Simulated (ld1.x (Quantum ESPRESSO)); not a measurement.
**An ultrasoft potential for As, from input to tests**

Aim: build the potential from the settings below, then test how well it stands in for the atom: other configurations, scattering, ghost states and the plane-wave cutoff that it needs.

Program: ld1.x (Quantum ESPRESSO) 7.5. Reference atom: PBE, scalar-relativistic, spherical and spin-unpolarised. All values are calculated.

## Step 1: Settings

Typed settings, in words:

```
element                 : arsenic (As, Z = 33)
type                    : ultrasoft
frozen core             : [Ar]
valence charge          : 15
reference configuration : 3d10 4s2 4p3
partial waves           : 4s (bound): rcut 1.25, rcutus 1.55 bohr; 4s channel at 1.2 Ry: rcut 1.25, rcutus 1.55 bohr; 4p (bound): rcut 1.75, rcutus 2.15 bohr; 4p channel at 2.2 Ry: rcut 1.75, rcutus 2.15 bohr; 3d (bound): rcut 0.55, rcutus 0.70 bohr; 3d channel at -2.65 Ry: rcut 0.55, rcutus 0.70 bohr
local potential         : all-electron potential smoothed inside 1.60 bohr (lloc = -1)
core correction         : Bessel-smoothed model core, default radius (core density twice the valence density)
augmentation charge     : PSQ, radius 0.60 bohr
```

## Step 2: The generation run

File As.in:

```
 &input
   title='As', zed=33., rel=1, dft='PBE', iswitch=3,
   config='[Ar] 3d10 4s2 4p3',
   nld=3, rlderiv=2.35, eminld=-5.0, emaxld=5.0, deld=0.02
 /
 &inputp
   pseudotype=3, tm=.true., lloc=-1, rcloc=1.60,
   nlcc=.true., new_core_ps=.true.,
   which_augfun='PSQ', rmatch_augfun=0.60,
   file_pseudopw='As.UPF', file_wfcaegen='ae.wfc', file_wfcncgen='nc.wfc', file_beta='beta', file_chi='chi', file_wfcusgen='us.wfc'
 /
6
4S  1  0   2.00   0.00  1.25  1.55  0.0
4S  1  0   0.00   1.20  1.25  1.55  0.0
4P  2  1   3.00   0.00  1.75  2.15  0.0
4P  2  1   0.00   2.20  1.75  2.15  0.0
3D  3  2  10.00   0.00  0.55  0.70  0.0
3D  3  2   0.00  -2.65  0.55  0.70  0.0
 &test
   configts(1)='3d10 4s2 4p3'
 /
```

Launch:

```sh
$ ld1.x < As.in > As.out
```

The output, As.out (without the banner and most projector matrices):

```text
     Program LD1 v.7.5
     --------------------------- All-electron run ----------------------------

     As
     scalar relativistic calculation

     atomic number is 33.00
     dft =PBE   lsd =0 sic =0 latt =0  beta=0.20 tr2=1.0E-14
     Exchange-correlation= PBE
                           (   1   4   3   4   0   0   0)
     mesh =1209 r(mesh) =  99.83237 a.u. xmin = -7.00 dx = 0.01250
     1 Ry =  13.60569312 eV, c = 137.03599908

     n l     nl                  e(Ry)          e(Ha)          e(eV)
     1 0     1S 1( 2.00)      -861.3695      -430.6848    -11719.5295
     2 0     2S 1( 2.00)      -109.2749       -54.6374     -1486.7602
     2 1     2P 1( 6.00)       -95.8167       -47.9084     -1303.6530
     3 0     3S 1( 2.00)       -13.9872        -6.9936      -190.3057
     3 1     3P 1( 6.00)        -9.8251        -4.9126      -133.6776
     3 2     3D 1(10.00)        -2.9874        -1.4937       -40.6457
     4 0     4S 1( 2.00)        -1.0653        -0.5326       -14.4939
     4 1     4P 1( 3.00)        -0.3818        -0.1909        -5.1949

     final scf error:  5.2E-15 reached in  40 iterations

     Etot =   -4521.616832 Ry,   -2260.808416 Ha,  -61519.731037 eV

     Ekin =    4608.673546 Ry,    2304.336773 Ha,   62704.197967 eV
     Encl =  -10898.739009 Ry,   -5449.369505 Ha, -148284.898385 eV
     Eh   =    1935.664236 Ry,     967.832118 Ha,   26336.053587 eV
     Exc  =    -167.215605 Ry,     -83.607802 Ha,   -2275.084206 eV

     normalization and overlap integrals

     s(1S/1S) =  1.000000  <r> =   0.0455  <r2> =    0.0028  r(max) =   0.0296
     s(2S/2S) =  1.000000  <r> =   0.2028  <r2> =    0.0485  r(max) =   0.1701
     s(2P/2P) =  1.000000  <r> =   0.1772  <r2> =    0.0385  r(max) =   0.1358
     s(3S/3S) =  1.000000  <r> =   0.5983  <r2> =    0.4125  r(max) =   0.5239
     s(3P/3P) =  1.000000  <r> =   0.6172  <r2> =    0.4477  r(max) =   0.5239
     s(3D/3D) =  1.000000  <r> =   0.6783  <r2> =    0.5823  r(max) =   0.4740
     s(4S/4S) =  1.000000  <r> =   1.9394  <r2> =    4.3371  r(max) =   1.6136
     s(4P/4P) =  1.000000  <r> =   2.5548  <r2> =    7.7624  r(max) =   1.9957

     ------------------------ End of All-electron run ------------------------

     --------------------- Generating US pseudopotential ---------------------

      Generating local potential from pseudized AE potential:
      Matching radius rcloc =   1.6000

      Local pseudo, rcloc= 1.614 Estimated cut-off energy=     9.36 Ry

      Computing core charge for nlcc:

       r > 0.28 : true rho core
      Core charge pseudized with two Bessel functions
      Integrated core pseudo-charge :  15.13
      Wfc-us  4S rcutus= 1.535  Estimated cut-off energy=    18.49 Ry
      Wfc-us  4S rcutus= 1.535  Estimated cut-off energy=    22.01 Ry
      Wfc-us  4P rcutus= 2.124  Estimated cut-off energy=    16.77 Ry
      Wfc-us  4P rcutus= 2.124  Estimated cut-off energy=    25.99 Ry
      Wfc-us  3D rcutus= 0.707  Estimated cut-off energy=   228.28 Ry
      Wfc-us  3D rcutus= 0.707  Estimated cut-off energy=   229.50 Ry

     Q pseudized with Bessel functions
     Expected ecutrho=    1335.1475 due to l1=  2   l2=  2

     ------------------- End of pseudopotential generation -------------------

     [... the all-electron block is printed once more ...]


     Computing logarithmic derivative in   2.36260
     Computing logarithmic derivative in   2.36260
     Computing the partial wave expansion
     R is outside the sphere for l=    0 j= 0.00
     R is outside the sphere for l=    0 j= 0.00
     R is outside the sphere for l=    1 j= 0.00
     R is outside the sphere for l=    1 j= 0.00
     R is outside the sphere for l=    2 j= 0.00
     R is outside the sphere for l=    2 j= 0.00

     ---------------------- Testing the pseudopotential ----------------------

     As
     scalar relativistic calculation

     atomic number is 33.00   valence charge is 15.00
     dft =PBE   lsd =0 sic =0 latt =0  beta=0.20 tr2=1.0E-14
     mesh =1209 r(mesh) =  99.83237 xmin = -7.00 dx = 0.01250

     n l     nl             e AE (Ry)        e PS (Ry)    De AE-PS (Ry)
     3 2     3D   1(10.00)       -2.98741       -2.98741        0.00000
     1 0     4S   1( 2.00)       -1.06528       -1.06529        0.00001
     2 1     4P   1( 3.00)       -0.38182       -0.38182        0.00000

     eps = 5.6E-15  iter =  5

     Etot =   -4521.616832 Ry,   -2260.808416 Ha,  -61519.731037 eV
     Etotps =  -301.288465 Ry,    -150.644232 Ha,   -4099.238392 eV

     Ekin =     209.243476 Ry,     104.621738 Ha,    2846.902517 eV
     Encl =    -457.135878 Ry,    -228.567939 Ha,   -6219.650474 eV
     Ehrt =     201.237932 Ry,     100.618966 Ha,    2737.981547 eV
     Ecxc =    -111.947744 Ry,     -55.973872 Ha,   -1523.126649 eV
     (Ecc =     -70.775981 Ry,     -35.387990 Ha,    -962.956273 eV)
     Epseu=    -142.686250 Ry,     -71.343125 Ha,   -1941.345334 eV

     ---------------------- End of pseudopotential test ----------------------
```

Wall time 1.5 s (1 thread of Neoverse-V2, shared host). This counts the later configuration tests of the new file too.

Partial waves on a coarse radial grid (AE all-electron, PS pseudo):

| r (bohr) | 4p AE | 4p PS |
| --- | --- | --- |
| 0.108 | 0.1694 | 0.0072 |
| 0.215 | 0.0027 | 0.0283 |
| 0.322 | -0.1990 | 0.0620 |
| 0.430 | -0.2795 | 0.1070 |
| 0.538 | -0.2481 | 0.1608 |
| 0.645 | -0.1528 | 0.2200 |
| 0.752 | -0.0305 | 0.2823 |
| 0.860 | 0.0974 | 0.3455 |
| 0.968 | 0.2174 | 0.4066 |
| 1.075 | 0.3225 | 0.4628 |
| 1.182 | 0.4119 | 0.5131 |
| 1.290 | 0.4863 | 0.5569 |
| 1.398 | 0.5456 | 0.5929 |
| 1.505 | 0.5910 | 0.6212 |
| 1.612 | 0.6245 | 0.6423 |
| 1.720 | 0.6478 | 0.6569 |
| 1.828 | 0.6619 | 0.6657 |
| 1.935 | 0.6682 | 0.6692 |
| 2.042 | 0.6680 | 0.6681 |
| 2.150 | 0.6625 | 0.6625 |
| 2.258 | 0.6526 | 0.6526 |
| 2.365 | 0.6392 | 0.6392 |
| 2.472 | 0.6231 | 0.6231 |
| 2.580 | 0.6047 | 0.6047 |
| 2.688 | 0.5848 | 0.5848 |
| 2.795 | 0.5639 | 0.5639 |

[end of part 1 of 2]
